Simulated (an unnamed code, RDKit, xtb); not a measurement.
# C3H10BNSi: which of the isomers drawn lies lowest?, part 2 of 2

A sample of isomers of C3H10BNSi is drawn. Aim: find which of them has the lowest free energy at 298.15 K, then its properties. The sample is small against all isomers, and the most stable one of this formula need not be in it.

xtb, the unnamed code and PySCF; isolated molecules.

## Step 9: The final energy

Each finalist gets a single point at CCSD(T)/def2-SVP + MP2/def2-TZVPP - MP2/def2-SVP.

c151b, CCSD(T)/def2-SVP:

Contents of input.yaml:

```yaml
crystal:
  periodic: [false, false, false]
  atoms:
    - {symbol: C, position_ang: [-0.955058, 0.854260, 2.186374]}
    - {symbol: C, position_ang: [0.957141, 0.898936, 0.122829]}
    - {symbol: C, position_ang: [0.414255, -1.863422, -0.380376]}
    - {symbol: B, position_ang: [-0.142110, 0.153378, 1.022951]}
    - {symbol: "N", position_ang: [-0.332497, -1.200283, 0.693272]}
    - {symbol: Si, position_ang: [1.549225, -0.459611, -1.049898]}
    - {symbol: H, position_ang: [-0.266706, 1.254870, 2.952061]}
    - {symbol: H, position_ang: [-1.676354, 0.193711, 2.696250]}
    - {symbol: H, position_ang: [-1.511969, 1.726658, 1.800277]}
    - {symbol: H, position_ang: [1.768462, 1.312663, 0.747037]}
    - {symbol: H, position_ang: [0.516634, 1.761735, -0.407014]}
    - {symbol: H, position_ang: [2.993391, -0.819073, -0.910005]}
    - {symbol: H, position_ang: [1.285987, -0.195063, -2.497340]}
    - {symbol: H, position_ang: [0.995545, -2.723630, -0.000382]}
    - {symbol: H, position_ang: [-0.261032, -2.260830, -1.160362]}
    - {symbol: H, position_ang: [-1.003544, -1.778089, 1.192518]}
basis:
  gaussian:
    orbitals: def2-SVP
correlation:
  method: ccsd_t
  frozen_orbitals: {B: 1, H: 0, C: 1, "N": 1, Si: 5}
```

Started as:

```sh
$ dft run input.yaml --threads 4 --pin off --max-ram 7830MiB --events-out events.jsonl --progress --plain --runs-dir runs
```

The program printed, shortened:

```text
Warning: RAYON_NUM_THREADS=4 ignored (pool sized by the plan → 4); use --threads N
Functional definition: HF
  name "HF"
[...]
1412 factors; integrals over basis functions are off by at most 1.1e-3 eV
[...]
mean field -13260.68729515 eV, -487.3212696802 hartree, gradient 4.8e-6 eV, S^2 0.000000; 0 other end points of the search recorded, 0 dependent functions left out
10 core orbitals not correlated: weight in the atoms' cores, before any rotation towards them, 1.000 or more for the frozen orbitals, at most 0.000 for the correlated occupied ones
reference -13260.68729515 eV, -487.3212696802 hartree; 17, 17 occupied and 111, 111 virtual orbitals, 1412 factors
second order -21.01792884 eV of doubles, -0.00000000 eV of singles
cycle   1  -22.26658354 eV  change    -1.2e0 eV  update   1.0e-1
[...]
cycle   9  -22.98376850 eV  change    4.8e-6 eV  update   1.5e-5
perturbative correction -0.73406602 eV, -0.0269764286 hartree
Total energy: -13284.40512967 eV, -488.1928840222 hartree
```

Run time: 17 s. Hardware: 4 threads of Arm Neoverse V1, shared host; peak memory 1 GiB.

## Step 10: c151b at MP2/def2-TZVPP

Contents of input.yaml:

```yaml
basis:
  gaussian:
    orbitals: def2-TZVPP
crystal:
  periodic: [false, false, false]
  atoms:
    - symbol: C
      position_ang: [-0.955058, 0.854260, 2.186374]
    - symbol: C
      position_ang: [0.957141, 0.898936, 0.122829]
    - symbol: C
      position_ang: [0.414255, -1.863422, -0.380376]
    - symbol: B
      position_ang: [-0.142110, 0.153378, 1.022951]
    - symbol: "N"
      position_ang: [-0.332497, -1.200283, 0.693272]
    - symbol: Si
      position_ang: [1.549225, -0.459611, -1.049898]
    - symbol: H
      position_ang: [-0.266706, 1.254870, 2.952061]
    - symbol: H
      position_ang: [-1.676354, 0.193711, 2.696250]
    - symbol: H
      position_ang: [-1.511969, 1.726658, 1.800277]
    - symbol: H
      position_ang: [1.768462, 1.312663, 0.747037]
    - symbol: H
      position_ang: [0.516634, 1.761735, -0.407014]
    - symbol: H
      position_ang: [2.993391, -0.819073, -0.910005]
    - symbol: H
      position_ang: [1.285987, -0.195063, -2.497340]
    - symbol: H
      position_ang: [0.995545, -2.723630, -0.000382]
    - symbol: H
      position_ang: [-0.261032, -2.260830, -1.160362]
    - symbol: H
      position_ang: [-1.003544, -1.778089, 1.192518]
correlation:
  method: mp2
  frozen_orbitals: {B: 1, H: 0, C: 1, "N": 1, Si: 5}
```

Started as:

```sh
$ dft run input.yaml --threads 4 --pin off --max-ram 7830MiB --events-out events.jsonl --progress --plain --runs-dir runs
```

The program printed:

```text
Warning: RAYON_NUM_THREADS=4 ignored (pool sized by the plan → 4); use --threads N
[... 2 set-up lines as earlier in the session ...]
  exchange = exact_x
  correlation = 0
1952 factors; integrals over basis functions are off by at most 1.1e-3 eV
mean field evaluation 1: about -13263.5947 eV, gradient 4.5e1 eV
mean field evaluation 2: about -13263.8562 eV, gradient 4.5e1 eV
mean field evaluation 4: about -13269.2554 eV, gradient 5.1e0 eV
mean field evaluation 8: about -13269.3471 eV, gradient 2.9e-1 eV
mean field -13269.34754006 eV, -487.6395278104 hartree, gradient 2.5e-6 eV, S^2 0.000000; 0 other end points of the search recorded, 0 dependent functions left out
10 core orbitals not correlated: weight in the atoms' cores, before any rotation towards them, 1.000 or more for the frozen orbitals, at most 0.000 for the correlated occupied ones
reference -13269.34754006 eV, -487.6395278104 hartree; 17, 17 occupied and 310, 310 virtual orbitals, 1952 factors
second order -25.85620990 eV of doubles, -0.00000000 eV of singles
Total energy: -13295.20374996 eV, -488.5897259984 hartree
```

Run time: 6.9 s. Hardware: 4 threads of Arm Neoverse V1, shared host; peak memory 1.1 GiB.

## Step 11: c105b at CCSD(T)/def2-SVP

Contents of input.yaml:

```yaml
basis:
  gaussian:
    orbitals: def2-SVP
crystal:
  periodic: [false, false, false]
  atoms:
    - {symbol: C, position_ang: [0.830036, -0.125425, 1.980575]}
    - {symbol: C, position_ang: [0.884738, 1.353751, 2.435229]}
    - {symbol: C, position_ang: [0.662590, 2.296071, 1.227195]}
    - {symbol: B, position_ang: [-0.389931, -0.342830, 0.976378]}
    - {symbol: N, position_ang: [-0.988894, -1.574948, 0.724467]}
    - {symbol: Si, position_ang: [-0.789831, 1.519073, 0.246733]}
    - {symbol: H, position_ang: [-0.702833, -2.435905, 1.182164]}
    - {symbol: H, position_ang: [-1.750662, -1.707957, 0.069899]}
    - {symbol: H, position_ang: [0.840489, -0.821678, 2.839023]}
    - {symbol: H, position_ang: [1.749391, -0.351507, 1.399753]}
    - {symbol: H, position_ang: [0.085764, 1.528918, 3.179336]}
    - {symbol: H, position_ang: [1.832986, 1.583855, 2.952327]}
    - {symbol: H, position_ang: [1.557428, 2.289976, 0.578068]}
    - {symbol: H, position_ang: [0.505222, 3.340847, 1.539000]}
    - {symbol: H, position_ang: [-2.106540, 2.086591, 0.690303]}
    - {symbol: H, position_ang: [-0.697167, 1.751432, -1.230755]}
correlation:
  method: ccsd_t
  frozen_orbitals: {B: 1, H: 0, C: 1, "N": 1, Si: 5}
```

Started as:

```sh
$ dft run input.yaml --threads 4 --pin off --max-ram 7830MiB --events-out events.jsonl --progress --plain --runs-dir runs
```

The program printed, shortened:

```text
Warning: RAYON_NUM_THREADS=4 ignored (pool sized by the plan → 4); use --threads N
[... 2 set-up lines as earlier in the session ...]
[...]
1416 factors; integrals over basis functions are off by at most 1.2e-3 eV
[...]
mean field -13260.09931559 eV, -487.2996618299 hartree, gradient 3.4e-6 eV, S^2 0.000000; 0 other end points of the search recorded, 0 dependent functions left out
10 core orbitals not correlated: weight in the atoms' cores, before any rotation towards them, 1.000 or more for the frozen orbitals, at most 0.000 for the correlated occupied ones
reference -13260.09931559 eV, -487.2996618299 hartree; 17, 17 occupied and 111, 111 virtual orbitals, 1416 factors
second order -21.11628805 eV of doubles, -0.00000000 eV of singles
cycle   1  -22.38353978 eV  change    -1.3e0 eV  update   1.0e-1
[...]
cycle   9  -23.10324542 eV  change    4.5e-7 eV  update   1.8e-5
perturbative correction -0.74369711 eV, -0.0273303646 hartree
Total energy: -13283.94625813 eV, -488.1760208039 hartree
```

It took 17 s on 4 threads of Arm Neoverse V1, shared host; peak memory 1 GiB.

For c803b the log finds that unrestricted Hartree-Fock orbitals lie lower, a sign to watch the closed-shell reference there.

## Step 12: The ranking

Energies in kcal/mol from c151b; G adds the thermal terms to the CCSD(T)/def2-SVP + MP2/def2-TZVPP - MP2/def2-SVP energy. The columns left of the relaxed level are at the tight-binding geometries.

| label | SMILES | spin | GFN2-xTB | HF/STO-3G | r2SCAN-D4/def2-SVP | B3LYP/def2-SVP | HF/def2-SVP | MP2/def2-SVP | CCSD(T)/def2-SVP + MP2/def2-TZVPP - MP2/def2-SVP | G | share at equilibrium | T1 |
| --- | --- | --- | --- | --- | --- | --- | --- | --- | --- | --- | --- | --- |
| c151b | CB1C[SiH2]CN1 | singlet | 0.0 | 0.0 | 0.0 | 0.0 | 0.0 | 0.0 | 0.0 | 0.0 | 100.0 % | 0.012 |
| c803b | C=CB(N)C[SiH3] | singlet | 22.1 | 51.1 | 19.1 | 15.5 | 13.1 | 17.4 | 14.8 | 10.8 | < 0.1 % | 0.012 |
| c105b | NB1CCC[SiH2]1 | singlet | 6.7 | 18.9 | 12.4 | 12.2 | 13.6 | 11.3 | 11.7 | 13.8 | < 0.1 % | 0.012 |

Lowest found: c151b, `CB1C[SiH2]CN1`, a singlet. Bond lengths: C1–B4 1.583 Å, C2–B4 1.605 Å, C3–N5 1.466 Å, B4–N5 1.406 Å, C2–Si6 1.890 Å, C3–Si6 1.925 Å, C1–H7 1.105 Å, C1–H8 1.103 Å, C1–H9 1.105 Å, C2–H10 1.104 Å, C2–H11 1.104 Å, Si6–H12 1.495 Å, Si6–H13 1.495 Å, C3–H14 1.106 Å, C3–H15 1.106 Å, N5–H16 1.017 Å. Some angles: C1–B4–C2 123.9°, C1–B4–N5 121.9°, C2–B4–N5 114.1°, B4–C2–Si6 103.2°, C3–N5–B4 122.6°, N5–C3–Si6 103.0°, C2–Si6–C3 97.1°, B4–C1–H7 110.5°, B4–C1–H8 114.2°, B4–C1–H9 110.6°.

```xyz
16

C    -0.9551    0.8543    2.1864
C     0.9571    0.8989    0.1228
C     0.4143   -1.8634   -0.3804
B    -0.1421    0.1534    1.0230
N    -0.3325   -1.2003    0.6933
Si    1.5492   -0.4596   -1.0499
H    -0.2667    1.2549    2.9521
H    -1.6764    0.1937    2.6963
H    -1.5120    1.7267    1.8003
H     1.7685    1.3127    0.7470
H     0.5166    1.7617   -0.4070
H     2.9934   -0.8191   -0.9100
H     1.2860   -0.1951   -2.4973
H     0.9955   -2.7236   -0.0004
H    -0.2610   -2.2608   -1.1604
H    -1.0035   -1.7781    1.1925
```

## Step 13: Results

What follows sums up all 2 parts.

| quantity | value |
| --- | --- |
| lowest structure found | CB1C[SiH2]CN1, singlet |
| next finalist | C=CB(N)C[SiH3], singlet, 10.8 kcal/mol higher in G |
| share at equilibrium, among the finalists | 100.0 % |
| funnel | 42 starts, 34 minima at GFN2-xTB, 17 screening runs, 3 relaxed, 3 ranked |

In words: The lowest structure found is `CB1C[SiH2]CN1`. Among the finalists first place is clear (10.8 kcal/mol); structures outside the list aren't covered. HF/STO-3G, r2SCAN-D4/def2-SVP, B3LYP/def2-SVP, HF/def2-SVP and MP2/def2-SVP already put its bonding pattern lowest among the structures in one piece; GFN2-xTB favours the singlet C=CN([SiH3])BC (c041a, not a finalist). 4 minima inside the window were never screened. The search is not exhaustive (a finite list of starts, one conformer a finalist), so a lower isomer can't be ruled out. Only 14 drawn patterns were tried, so whole families of isomers are missing, and the result ranks this sample alone. The lowest isomer need not be the one that is made and kept in a bottle, which depends on barriers.
